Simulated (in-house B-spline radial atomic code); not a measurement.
# Tc³⁹⁺: excited configurations

Aim: the energies of several excited configurations of Tc³⁹⁺ above a reference configuration, each from its own self-consistent run.

Method: Dirac-Hartree-Fock, average of configuration, Fermi nucleus, basis-set limit. Code: in-house B-spline radial atomic code version 1.

### Step 1. Starting point

| Property | Result |
| --- | --- |
| element | technetium (Z = 43) |
| charge | +39 |
| electrons | 4 |
| configuration | [He] 2s2 |
| Hamiltonian | Dirac-Coulomb |
| nucleus | Fermi, rms radius 4.411 fm |

The outer shells:

[He] 2s2
```
[He] core
2s [↑↓]
```

Settings of the run:

```ini
Z = 43
electrons = 4.0
configuration = [He] 2s2
hamiltonian = dirac
method = hf
spin_polarised = False
nucleus = fermi
rms_radius = 4.411169945885085
mass_number = 97
atomic_mass = 96.90636072
speed_of_light = 137.035999084
```

The reference is known from an earlier run: -2304.559994 hartree in all. Up to eight levels, counted from the top:

```tsv
orbital	occupation	energy (eV)	<r> (bohr)
1s1/2	2	-24583.8	0.03404
2s1/2	2	-5837.37	0.1396
```

### Step 2. [He] 2s1 5p1

The settings differ from step 1 so:

```diff
@@ -2,3 +2,3 @@
 electrons = 4.0
-configuration = [He] 2s2
+configuration = [He] 2s1 5p1
 hamiltonian = dirac
```

The program writes no log. Results of the run, from its result record (rounded, main fields):

```text
{
  "status": "converged",
  "iterations": 6,
  "energy [hartree]": {"total": -2122.59986361, "kinetic": 2235.94963045, "nuclear": -4408.23735707, "coulomb": 78.3747689638, "exact_exchange": -28.686905948},
  "breit [hartree]": {"gaunt": 1.190159, "retardation": -0.0154637, "frequency_dependence": 0.0003860849},
  "qed [hartree]": {"self_energy": 1.81428, "uehling": -0.2154832, "wichmann_kroll": 0.003387838},
  "recoil [hartree]": 0.01197053,
  "total_with_corrections [hartree]": -2119.81062727,
  "orbitals [hartree, bohr; first row names the columns]": [
    ["name", "occ", "eps", "<r>"],
    ["1s1/2", 2.0, -910.41109, 0.034042],
    ["2s1/2", 1.0, -219.5416, 0.13868],
    ["5p1/2", 0.33333, -32.760265, 0.8901],
    ["5p3/2", 0.66667, -32.442191, 0.89915]
  ],
  "sum_r [bohr^k]": {"-1": 102.5185, "1": 1.102897, "2": 0.930542},
  "energy_minus_base [hartree]": 181.960131,
  "energy_minus_base_with_corrections [hartree]": 181.750334
}
```

Run time: 0.23 s. Hardware: 1 thread, shared host.

energy_minus_base is the energy less that of the reference run.

### Step 3. Run with [He] 2s1 3d1

The settings differ from step 2 so:

```diff
@@ -2,3 +2,3 @@
 electrons = 4.0
-configuration = [He] 2s1 5p1
+configuration = [He] 2s1 3d1
 hamiltonian = dirac
```

Main fields:

```text
{
  "status": "converged",
  "iterations": 6,
  "energy [hartree]": {"total": -2179.73215061, "kinetic": 2293.19864352, "nuclear": -4531.06502131, "coulomb": 86.9180153254, "exact_exchange": -28.7837881427},
  "breit [hartree]": {"gaunt": 1.183963, "retardation": -0.01399974, "frequency_dependence": 0.000653867},
  "qed [hartree]": {"self_energy": 1.813823, "uehling": -0.2154391, "wichmann_kroll": 0.003387106},
  "recoil [hartree]": 0.01233931,
  "total_with_corrections [hartree]": -2176.94742288,
  "orbitals [hartree, bohr; first row names the columns]": [
    ["name", "occ", "eps", "<r>"],
    ["1s1/2", 2.0, -907.51595, 0.034041],
    ["2s1/2", 1.0, -216.88458, 0.13891],
    ["3d3/2", 0.4, -89.947686, 0.25775],
    ["3d5/2", 0.6, -89.503963, 0.25971]
  ],
  "sum_r [bohr^k]": {"-1": 105.375, "1": 0.4659264, "2": 0.1025246},
  "energy_minus_base [hartree]": 124.827844,
  "energy_minus_base_with_corrections [hartree]": 124.613538
}
```

Wall time 0.21 s (1 thread, shared host).

### Step 4. Run with [He] 2s1 4p1

The settings differ from step 3 so:

```diff
@@ -2,3 +2,3 @@
 electrons = 4.0
-configuration = [He] 2s1 3d1
+configuration = [He] 2s1 4p1
 hamiltonian = dirac
```

Main fields:

```text
{
  "status": "converged",
  "iterations": 6,
  "energy [hartree]": {"total": -2141.09110939, "kinetic": 2254.95137274, "nuclear": -4448.27853054, "coulomb": 80.9665335496, "exact_exchange": -28.7304851414},
  "breit [hartree]": {"gaunt": 1.199948, "retardation": -0.01767649, "frequency_dependence": 0.0002068038},
  "qed [hartree]": {"self_energy": 1.814531, "uehling": -0.2154697, "wichmann_kroll": 0.00338767},
  "recoil [hartree]": 0.01202739,
  "total_with_corrections [hartree]": -2138.29415481,
  "orbitals [hartree, bohr; first row names the columns]": [
    ["name", "occ", "eps", "<r>"],
    ["1s1/2", 2.0, -909.51354, 0.034044],
    ["2s1/2", 1.0, -218.78842, 0.13873],
    ["4p1/2", 0.33333, -51.455942, 0.55743],
    ["4p3/2", 0.66667, -50.831372, 0.56469]
  ],
  "sum_r [bohr^k]": {"-1": 103.4497, "1": 0.7690881, "2": 0.3847095},
  "energy_minus_base [hartree]": 163.468885,
  "energy_minus_base_with_corrections [hartree]": 163.266807
}
```

Wall time 0.21 s (1 thread, shared host).

### Step 5. Configuration [He] 2s1 6f1

The settings differ from step 4 so:

```diff
@@ -2,3 +2,3 @@
 electrons = 4.0
-configuration = [He] 2s1 4p1
+configuration = [He] 2s1 6f1
 hamiltonian = dirac
```

Main fields:

```text
{
  "status": "converged",
  "iterations": 6,
  "energy [hartree]": {"total": -2112.33392907, "kinetic": 2225.16606066, "nuclear": -4385.86779142, "coulomb": 77.0151626582, "exact_exchange": -28.6473609672},
  "breit [hartree]": {"gaunt": 1.180296, "retardation": -0.01320603, "frequency_dependence": 0.0005650523},
  "qed [hartree]": {"self_energy": 1.814001, "uehling": -0.2154939, "wichmann_kroll": 0.003387959},
  "recoil [hartree]": 0.01195777,
  "total_with_corrections [hartree]": -2109.55242094,
  "orbitals [hartree, bohr; first row names the columns]": [
    ["name", "occ", "eps", "<r>"],
    ["1s1/2", 2.0, -910.8959, 0.03404],
    ["2s1/2", 1.0, -219.89208, 0.13864],
    ["6f5/2", 0.42857, -22.297531, 1.1947],
    ["6f7/2", 0.57143, -22.270792, 1.1964]
  ],
  "sum_r [bohr^k]": {"-1": 101.9983, "1": 1.402378, "2": 1.645914},
  "energy_minus_base [hartree]": 192.226065,
  "energy_minus_base_with_corrections [hartree]": 192.00854
}
```

It took 0.27 s on 1 thread, shared host.

Radial density 4πr²n(r) and radial functions P(r) = rR(r):

```tsv
r (bohr)	4πr²n	2s1/2	6f7/2
0.00266	4.757	0.5257	0.0000
0.00392	8.912	0.7169	0.0000
0.00577	15.83	0.9488	0.0000
0.00850	26.10	1.2009	0.0000
0.0125	38.41	1.4126	0.0001
0.0185	48.04	1.4655	0.0003
0.0272	46.77	1.1727	0.0012
0.0401	31.72	0.3455	0.0051
0.0590	14.16	-0.9941	0.0195
0.0869	8.137	-2.3595	0.0678
0.128	8.207	-2.8268	0.2022
0.189	4.086	-1.9615	0.4731
0.278	0.9849	-0.7038	0.6974
0.410	0.06692	-0.0996	0.2398
0.603	0.5729	-0.0038	-0.7554
0.889	0.001859	0.0000	-0.0418
1.31	1.354	0.0000	1.1634
1.93	0.1398	0.0000	0.3749
2.84	0.0001503	0.0000	0.0123
4.19	9.561e-10	0.0000	0.0000
```

On the record's full grid the radial density has clear maxima near r = 0.022, 0.60, 1.3 bohr.

X-ray form factor of the spherical density:

```tsv
sinθ/λ (1/Å)	f (electrons)
0	4.000
0.1	3.884
0.2	3.598
0.3	3.279
0.4	3.052
0.6	2.952
0.8	2.966
1	2.862
1.4	2.684
1.8	2.526
2.5	2.198
4	1.726
6	1.371
```

### Step 6. Run with [He] 2s1 6g1

The settings differ from step 5 so:

```diff
@@ -2,3 +2,3 @@
 electrons = 4.0
-configuration = [He] 2s1 6f1
+configuration = [He] 2s1 6g1
 hamiltonian = dirac
```

Main fields:

```text
{
  "status": "converged",
  "iterations": 6,
  "energy [hartree]": {"total": -2112.30525059, "kinetic": 2225.09813177, "nuclear": -4385.77166957, "coulomb": 77.0125050622, "exact_exchange": -28.6442178542},
  "breit [hartree]": {"gaunt": 1.180216, "retardation": -0.01318619, "frequency_dependence": 0.0005644151},
  "qed [hartree]": {"self_energy": 1.814012, "uehling": -0.2154956, "wichmann_kroll": 0.003387985},
  "recoil [hartree]": 0.01195761,
  "total_with_corrections [hartree]": -2109.52379463,
  "orbitals [hartree, bohr; first row names the columns]": [
    ["name", "occ", "eps", "<r>"],
    ["1s1/2", 2.0, -910.89841, 0.03404],
    ["2s1/2", 1.0, -219.88657, 0.13863],
    ["6g7/2", 0.44444, -22.262383, 1.097],
    ["6g9/2", 0.55556, -22.246523, 1.0981]
  ],
  "sum_r [bohr^k]": {"-1": 101.996, "1": 1.304303, "2": 1.381363},
  "energy_minus_base [hartree]": 192.254744,
  "energy_minus_base_with_corrections [hartree]": 192.037167
}
```

Run time: 0.28 s. Hardware: 1 thread, shared host.

### Step 7. Energies above the reference

| net move | configuration | energy above the reference (eV) | with Breit, QED, recoil (eV) | largest <r> (bohr) |
| --- | --- | --- | --- | --- |
| 2s → 3d | [He] 2s1 3d1 | 3396.74 | 3390.91 | 0.260 |
| 2s → 4p | [He] 2s1 4p1 | 4448.21 | 4442.72 | 0.565 |
| 2s → 5p | [He] 2s1 5p1 | 4951.39 | 4945.68 | 0.899 |
| 2s → 6f | [He] 2s1 6f1 | 5230.74 | 5224.82 | 1.20 |
| 2s → 6g | [He] 2s1 6g1 | 5231.52 | 5225.60 | 1.10 |

Quantum defects of the promoted electron, δ = n − ζ/√(−2ε) with ζ = 40 and ε its orbital energy in hartree:

| promotion | δ |
| --- | --- |
| 2s → 3d | 0.013 |
| 2s → 4p | 0.041 |
| 2s → 5p | 0.042 |
| 2s → 6f | 0.008 |
| 2s → 6g | 0.004 |

What this shows: The energies run from 3396.74 eV (2s → 3d) to 5231.52 eV (2s → 6g). Of those tabulated, the defect is largest for 5p (0.04) and least for 6g (0.00); at this charge much of the defect is relativistic. These are averages over configurations, without correlation, not spectroscopic levels.
